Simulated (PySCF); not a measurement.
# C9H14 (triplet): open-shell or spin-flip excitations

What do calculations give for the open-shell or spin-flip excitations of C9H14 (triplet) (`C#C[C@@H]1CCC[C@H]1CC`)?

Computed with PySCF 2.14.0 and routines of our own; the level stands in each step. Atoms count from 0.

### 1 The starting structure

23 atoms, charge 0, multiplicity 3; geometry from: GFN2-xTB.

### 2 Open-shell or spin-flip excitations: unrestricted TDA wB97X-D/def2-SVP

The job: settings as JSON, then the geometry in Å.

```
{"job": {"kind": "uabs", "xc": "wB97X-D", "basis": "def2-SVP", "nstates": 10, "tda": true}, "charge": 0, "multiplicity": 3}
C     -0.906331     2.805877    -0.778389
C     -1.630848     1.658826    -0.680305
C     -1.122298     0.303081    -0.582668
C     -2.111817    -0.728173     0.006820
C     -1.322863    -1.484366     1.079515
C      0.136606    -1.340273     0.653094
C      0.227868     0.105915     0.172501
C      1.430549     0.427296    -0.704576
C      2.749952     0.333500     0.053003
H     -1.404589     3.766882    -0.853751
H     -0.929354     0.029193    -1.633722
H     -2.456040    -1.413635    -0.768584
H     -2.987684    -0.230486     0.421503
H     -1.632559    -2.525629     1.161695
H     -1.464595    -1.007172     2.050746
H      0.357027    -2.020014    -0.172967
H      0.825223    -1.551136     1.470263
H      0.231606     0.774567     1.038931
H      1.306426     1.442972    -1.088879
H      1.453993    -0.256366    -1.557916
H      2.740717     0.993981     0.916847
H      3.576572     0.624660    -0.590764
H      2.927684    -0.682515     0.397682
```

Level: unrestricted TDA wB97X-D/def2-SVP, vertical, gas phase, core orbitals frozen in the response.

The run is started by

```sh
$ OMP_NUM_THREADS=2 python excited_run.py task.json out
```

The driver reads the jobs from task.json and runs them one after another.

The log of the run:

```text
coarse grid: 18456 points
cycle   1  E = -350.7076855861  dE =  1.342e+00  |g| = 2.029e-01  |ddm| = 3.581e+00
cycle   2  E = -350.7349511873  dE = -2.727e-02  |g| = 1.058e-01  |ddm| = 4.501e-01
cycle   3  E = -350.7411561914  dE = -6.205e-03  |g| = 3.545e-02  |ddm| = 1.604e-01
cycle   4  E = -350.7422841136  dE = -1.128e-03  |g| = 9.752e-03  |ddm| = 8.723e-02
cycle   5  E = -350.7424275879  dE = -1.435e-04  |g| = 6.137e-03  |ddm| = 3.105e-02
cycle   6  E = -350.7424843786  dE = -5.679e-05  |g| = 2.305e-03  |ddm| = 1.961e-02
cycle   7  E = -350.7424999324  dE = -1.555e-05  |g| = 1.172e-03  |ddm| = 1.087e-02
cycle   8  E = -350.7425065573  dE = -6.625e-06  |g| = 9.042e-04  |ddm| = 4.232e-03
final grid: 176080 points
cycle   9  E = -350.8004086326  dE = -1.557e-04  |g| = 2.907e-03  |ddm| = 4.243e-02
cycle  10  E = -350.8004201381  dE = -1.151e-05  |g| = 1.783e-03  |ddm| = 9.416e-03
cycle  11  E = -350.8004262237  dE = -6.086e-06  |g| = 1.203e-03  |ddm| = 3.625e-03
cycle  12  E = -350.8004337560  dE = -7.532e-06  |g| = 1.060e-03  |ddm| = 4.165e-03
cycle  13  E = -350.8004375241  dE = -3.768e-06  |g| = 1.073e-03  |ddm| = 1.978e-03
cycle  14  E = -350.8004227115  dE =  1.481e-05  |g| = 1.010e-03  |ddm| = 7.977e-03
cycle  15  E = -350.8003606889  dE =  6.202e-05  |g| = 6.303e-04  |ddm| = 4.523e-02
cycle  16  E = -350.8003387895  dE =  2.190e-05  |g| = 4.279e-04  |ddm| = 3.432e-02
cycle  17  E = -350.8003376783  dE =  1.111e-06  |g| = 2.426e-04  |ddm| = 4.451e-03
cycle  18  E = -350.8003361379  dE =  1.540e-06  |g| = 8.769e-05  |ddm| = 1.185e-02
cycle  19  E = -350.8003361249  dE =  1.296e-08  |g| = 4.770e-05  |ddm| = 1.312e-03
cycle  20  E = -350.8003361279  dE = -2.929e-09  |g| = 1.633e-05  |ddm| = 3.187e-04
cycle  21  E = -350.8003361287  dE = -8.152e-10  |g| = 1.021e-05  |ddm| = 7.592e-05
converged SCF energy = -350.8003361287
the reference is unstable; orbitals rotated along the unstable mode
final grid: 176080 points
cycle   1  E = -350.8011470641  dE = -8.776e-04  |g| = 1.076e-02  |ddm| = 1.244e-01
cycle   2  E = -350.8012966982  dE = -1.496e-04  |g| = 8.247e-03  |ddm| = 3.560e-02
cycle   3  E = -350.8013622950  dE = -6.560e-05  |g| = 3.652e-03  |ddm| = 1.575e-02
cycle   4  E = -350.8014150022  dE = -5.271e-05  |g| = 2.149e-03  |ddm| = 1.904e-02
cycle   5  E = -350.8014395597  dE = -2.456e-05  |g| = 1.092e-03  |ddm| = 1.596e-02
cycle   6  E = -350.8014465961  dE = -7.036e-06  |g| = 4.430e-04  |ddm| = 1.068e-02
cycle   7  E = -350.8014474971  dE = -9.010e-07  |g| = 2.042e-04  |ddm| = 4.064e-03
cycle   8  E = -350.8014476992  dE = -2.021e-07  |g| = 1.547e-04  |ddm| = 1.062e-03
cycle   9  E = -350.8014478709  dE = -1.717e-07  |g| = 1.428e-04  |ddm| = 7.389e-04
cycle  10  E = -350.8014480899  dE = -2.191e-07  |g| = 1.332e-04  |ddm| = 9.186e-04
cycle  11  E = -350.8014486798  dE = -5.898e-07  |g| = 1.099e-04  |ddm| = 2.767e-03
cycle  12  E = -350.8014494899  dE = -8.102e-07  |g| = 6.501e-05  |ddm| = 5.699e-03
cycle  13  E = -350.8014497189  dE = -2.290e-07  |g| = 3.633e-05  |ddm| = 3.697e-03
cycle  14  E = -350.8014497445  dE = -2.559e-08  |g| = 2.041e-05  |ddm| = 1.100e-03
cycle  15  E = -350.8014497493  dE = -4.729e-09  |g| = 1.505e-05  |ddm| = 3.986e-04
cycle  16  E = -350.8014497510  dE = -1.763e-09  |g| = 9.678e-06  |ddm| = 1.496e-04
cycle  17  E = -350.8014497519  dE = -8.781e-10  |g| = 5.283e-06  |ddm| = 1.486e-04
converged SCF energy = -350.8014497519

Static polarisability (au): isotropic 93.500, principal 74.108 96.687 109.704

<S^2> of the reference = 2.0055 (exact 2.0000)

Excitations
state   eV       nm        f      <S^2>   main configurations
  1   0.3214   3857.6   0.00001   2.008   Hb->Lb 0.97
  2   2.6075    475.5   0.00024   2.009   Ha->La 0.97
  3   3.6958    335.5   0.01783   2.626   Hb->L+1b 0.64, H-1a->La 0.25
  4   3.7336    332.1   0.00396   2.039   H-2b->Lb 0.39, H-6b->Lb 0.17, H-3b->Lb 0.11, H-7b->Lb 0.09
  5   4.3743    283.4   0.00081   2.027   H-4b->Lb 0.38, H-3b->Lb 0.29, H-1b->Lb 0.10
  6   4.5209    274.2   0.01934   2.030   H-2b->Lb 0.34, H-6b->Lb 0.20, H-4b->Lb 0.17, H-1b->Lb 0.16
  7   4.5612    271.8   0.00502   2.026   H-1b->Lb 0.69, H-6b->Lb 0.15
  8   4.9465    250.7   0.00646   2.032   H-3b->Lb 0.41, H-4b->Lb 0.33, H-2b->Lb 0.09
  9   5.4896    225.9   0.00046   2.042   H-5b->Lb 0.84
 10   5.5070    225.1   0.03441   3.129   Hb->L+2b 0.52, H-1a->La 0.16, Hb->L+1b 0.14, Hb->L+4b 0.08
```

Run time: 4.7 min. Hardware: 2 threads of Arm Neoverse N1, shared host; peak memory 1.6 GiB.

Key values:

| quantity | value |
| --- | --- |
| ⟨S²⟩ | 2.006 |

Löwdin spin populations:

C0 0.94; C1 0.88; C2 0.04; C3 0.03; C4 0.00; C5 0.00; C6 0.01; C7 0.01; C8 0.00; H9 0.04; H10 0.03; H11 0.00; H12 0.00; H13 0.00; H14 0.00; H15 0.00; H16 0.00; H17 0.00; H18 0.00; H19 0.00; H20 0.00; H21 0.00; H22 0.00

### 3 Open-shell or spin-flip excitations: collinear spin-flip TDA BHandHLYP/def2-SVP

The job, as its differences from that of step 2:

```diff
@@ -1,2 +1,2 @@
-{"job": {"kind": "uabs", "xc": "wB97X-D", "basis": "def2-SVP", "nstates": 10, "tda": true}, "charge": 0, "multiplicity": 3}
+{"job": {"kind": "uabs", "xc": "BHandHLYP", "basis": "def2-SVP", "nstates": 8, "spin_flip": true}, "charge": 0, "multiplicity": 3}
 C     -0.906331     2.805877    -0.778389
```

With the program's defaults for keys left out, this is: collinear spin-flip TDA BHandHLYP/def2-SVP, vertical, gas phase, core orbitals frozen in the response.

The log of the run:

```text
coarse grid: 18456 points
cycle   1  E = -350.5930228436  dE =  1.276e+00  |g| = 2.425e-01  |ddm| = 3.599e+00
cycle   2  E = -350.6310745916  dE = -3.805e-02  |g| = 1.263e-01  |ddm| = 5.553e-01
cycle   3  E = -350.6394240543  dE = -8.349e-03  |g| = 4.905e-02  |ddm| = 2.067e-01
cycle   4  E = -350.6409896396  dE = -1.566e-03  |g| = 9.840e-03  |ddm| = 1.025e-01
cycle   5  E = -350.6410808846  dE = -9.125e-05  |g| = 5.744e-03  |ddm| = 2.344e-02
cycle   6  E = -350.6411161514  dE = -3.527e-05  |g| = 2.091e-03  |ddm| = 1.502e-02
cycle   7  E = -350.6411282156  dE = -1.206e-05  |g| = 1.377e-03  |ddm| = 8.130e-03
cycle   8  E = -350.6411370702  dE = -8.855e-06  |g| = 1.184e-03  |ddm| = 4.672e-03
final grid: 176080 points
cycle   9  E = -350.6918475513  dE = -4.341e-05  |g| = 2.596e-03  |ddm| = 2.342e-02
cycle  10  E = -350.6918600838  dE = -1.253e-05  |g| = 2.371e-03  |ddm| = 7.924e-03
cycle  11  E = -350.6918690225  dE = -8.939e-06  |g| = 1.343e-03  |ddm| = 4.112e-03
cycle  12  E = -350.6918766534  dE = -7.631e-06  |g| = 1.366e-03  |ddm| = 3.355e-03
cycle  13  E = -350.6918603567  dE =  1.630e-05  |g| = 1.301e-03  |ddm| = 7.324e-03
cycle  14  E = -350.6917647871  dE =  9.557e-05  |g| = 7.823e-04  |ddm| = 6.348e-02
cycle  15  E = -350.6917483062  dE =  1.648e-05  |g| = 5.598e-04  |ddm| = 3.223e-02
cycle  16  E = -350.6917482933  dE =  1.287e-08  |g| = 4.950e-04  |ddm| = 4.735e-04
cycle  17  E = -350.6917478209  dE =  4.724e-07  |g| = 8.974e-05  |ddm| = 7.927e-03
cycle  18  E = -350.6917478316  dE = -1.070e-08  |g| = 4.604e-05  |ddm| = 7.358e-04
cycle  19  E = -350.6917478382  dE = -6.565e-09  |g| = 2.806e-05  |ddm| = 2.020e-04
cycle  20  E = -350.6917478419  dE = -3.705e-09  |g| = 1.685e-05  |ddm| = 1.609e-04
cycle  21  E = -350.6917478437  dE = -1.760e-09  |g| = 8.943e-06  |ddm| = 1.604e-04
cycle  22  E = -350.6917478440  dE = -3.329e-10  |g| = 4.048e-06  |ddm| = 9.534e-05
converged SCF energy = -350.6917478440

<S^2> of the reference = 2.0080 (exact 2.0000)

Spin-flip excitations, energies against the reference
state   eV       nm        f      <S^2>   main configurations
  1  -1.8739        -   0.00000   0.049   Ha->Lb 0.97
  2   0.5759    506.1   0.00005   1.966   H-1a->Lb 0.57, Ha->L+1b 0.33
  3   0.9661    436.5   0.01233   0.081   Ha->L+1b 0.63, H-1a->Lb 0.31
  4   1.7108    345.9   0.06375   0.994   H-2a->Lb 0.46, Ha->L+2b 0.08, H-9a->Lb 0.08
  5   4.3155    200.3   0.02477   1.026   H-5a->Lb 0.15, H-9a->Lb 0.14, H-2a->Lb 0.12, H-13a->Lb 0.12
  6   4.5233    193.8   0.00587   0.102   H-1a->L+1b 0.87
  7   4.6990    188.6   0.36193   1.000   Ha->L+2b 0.34, H-2a->Lb 0.21, Ha->L+5b 0.12
  8   5.0543    179.0   0.00082   0.948   H-2a->L+1b 0.59, H-9a->L+1b 0.10
```

It took 74 s on 2 threads of Arm Neoverse N1, shared host; peak memory 0.9 GiB.

The ⟨S²⟩ below is that of the reference state, of multiplicity 3.

From this job:

| quantity | value |
| --- | --- |
| low spin less high spin | -2.450 eV |
| ⟨S²⟩ | 2.008 |

### 4 Open-shell or spin-flip excitations: unrestricted TDA PBE/def2-SVP

The job, as its differences from that of step 3:

```diff
@@ -1,2 +1,2 @@
-{"job": {"kind": "uabs", "xc": "BHandHLYP", "basis": "def2-SVP", "nstates": 8, "spin_flip": true}, "charge": 0, "multiplicity": 3}
+{"job": {"kind": "uabs", "xc": "PBE", "basis": "def2-SVP", "nstates": 6, "tda": true, "scf": {"guess": "random", "damp": 2.0, "max_cycle": 68}}, "charge": 0, "multiplicity": 3}
 C     -0.906331     2.805877    -0.778389
```

With the program's defaults for keys left out, this is: unrestricted TDA PBE/def2-SVP, vertical, gas phase, core orbitals frozen in the response.

The log of the run:

```text
damping 2.00 in the first 6 cycles
start from random orthonormal orbitals
final grid: 176080 points
cycle   1  E = -289.2828711381  dE = -2.196e+02  |g| = 7.371e+00  |ddm| = 4.165e+02
cycle   2  E = -176.6393759735  dE =  1.126e+02  |g| = 1.004e+01  |ddm| = 2.242e+01
cycle   3  E = -69.2064096720  dE =  1.074e+02  |g| = 9.014e+00  |ddm| = 1.642e+01
cycle   4  E = -26.9882591320  dE =  4.222e+01  |g| = 8.923e+00  |ddm| = 1.680e+01
cycle   5  E = 23.5091782442  dE =  5.050e+01  |g| = 8.692e+00  |ddm| = 8.094e+01
cycle   6  E = -32.2388931958  dE = -5.575e+01  |g| = 1.304e+01  |ddm| = 1.186e+02
cycle   7  E = 0.6318308741  dE =  3.287e+01  |g| = 1.276e+01  |ddm| = 6.952e+01
cycle   8  E = -273.6900427160  dE = -2.743e+02  |g| = 7.827e+00  |ddm| = 6.355e+01
cycle   9  E = -240.3638641377  dE =  3.333e+01  |g| = 8.247e+00  |ddm| = 9.234e+01
cycle  10  E = -324.3526633755  dE = -8.399e+01  |g| = 4.876e+00  |ddm| = 8.698e+01
cycle  11  E = -320.3444453720  dE =  4.008e+00  |g| = 5.914e+00  |ddm| = 2.358e+01
cycle  12  E = -343.0143558035  dE = -2.267e+01  |g| = 2.981e+00  |ddm| = 1.093e+01
cycle  13  E = -348.7892383541  dE = -5.775e+00  |g| = 1.543e+00  |ddm| = 3.552e+00
cycle  14  E = -349.1234626780  dE = -3.342e-01  |g| = 1.396e+00  |ddm| = 3.118e+00
cycle  15  E = -350.1843461205  dE = -1.061e+00  |g| = 6.301e-01  |ddm| = 2.599e+00
cycle  16  E = -350.3271122838  dE = -1.428e-01  |g| = 4.048e-01  |ddm| = 1.410e+00
cycle  17  E = -350.4174391635  dE = -9.033e-02  |g| = 1.302e-01  |ddm| = 8.481e-01
cycle  18  E = -350.4265900565  dE = -9.151e-03  |g| = 5.174e-02  |ddm| = 2.559e-01
cycle  19  E = -350.4282875216  dE = -1.697e-03  |g| = 1.273e-02  |ddm| = 9.244e-02
cycle  20  E = -350.4287104818  dE = -4.230e-04  |g| = 9.947e-03  |ddm| = 7.849e-02
cycle  21  E = -350.4290273499  dE = -3.169e-04  |g| = 8.480e-03  |ddm| = 7.659e-02
cycle  22  E = -350.4292779248  dE = -2.506e-04  |g| = 5.654e-03  |ddm| = 8.774e-02
cycle  23  E = -350.4293956021  dE = -1.177e-04  |g| = 2.301e-03  |ddm| = 9.088e-02
cycle  24  E = -350.4294007610  dE = -5.159e-06  |g| = 1.576e-03  |ddm| = 9.662e-03
cycle  25  E = -350.4294033717  dE = -2.611e-06  |g| = 9.111e-04  |ddm| = 8.730e-03
cycle  26  E = -350.4294045742  dE = -1.203e-06  |g| = 2.667e-04  |ddm| = 8.014e-03
cycle  27  E = -350.4294046349  dE = -6.070e-08  |g| = 1.633e-04  |ddm| = 2.568e-03
cycle  28  E = -350.4294046505  dE = -1.558e-08  |g| = 6.501e-05  |ddm| = 4.443e-04
cycle  29  E = -350.4294046531  dE = -2.566e-09  |g| = 2.348e-05  |ddm| = 2.511e-04
cycle  30  E = -350.4294046535  dE = -4.185e-10  |g| = 1.160e-05  |ddm| = 1.022e-04
converged SCF energy = -350.4294046535

Static polarisability (au): isotropic 99.627, principal 75.063 104.385 119.432

<S^2> of the reference = 2.0033 (exact 2.0000)

Excitations
state   eV       nm        f      <S^2>   main configurations
  1   0.5694   2177.5   0.00008   2.007   Hb->Lb 1.00
  2   2.3680    523.6   0.00011   2.010   H-1b->Lb 1.00
  3   2.4892    498.1   0.00564   2.007   Ha->La 0.72, H-2b->Lb 0.27
  4   2.5974    477.3   0.00184   2.010   H-2b->Lb 0.46, H-3b->Lb 0.33, Ha->La 0.16
  5   2.6462    468.5   0.00638   2.009   H-3b->Lb 0.65, H-2b->Lb 0.17, H-4b->Lb 0.10
  6   2.7600    449.2   0.00882   2.011   H-4b->Lb 0.84
```

Wall time 2.9 min (2 threads of Arm Neoverse N1, shared host); peak memory 0.88 GiB.


From this job:

| quantity | value |
| --- | --- |
| ⟨S²⟩ | 2.003 |

### 5 What came out

```
                                                                           quantity                        value
lowest and brightest state of pure spin (step 2, unrestricted TDA wB97X-D/def2-SVP)  0.32 eV; 4.52 eV, f = 0.019
       low spin less high spin (step 3, collinear spin-flip TDA BHandHLYP/def2-SVP)                    -2.450 eV
    lowest and brightest state of pure spin (step 4, unrestricted TDA PBE/def2-SVP)  0.57 eV; 2.76 eV, f = 0.009
```

In words: States whose ⟨S²⟩ lies well above the reference's are mixtures of spin states, an artefact of the unrestricted response, and are left out of the summary. The lowest state of pure spin runs from 0.32 to 0.57 eV over the runs.
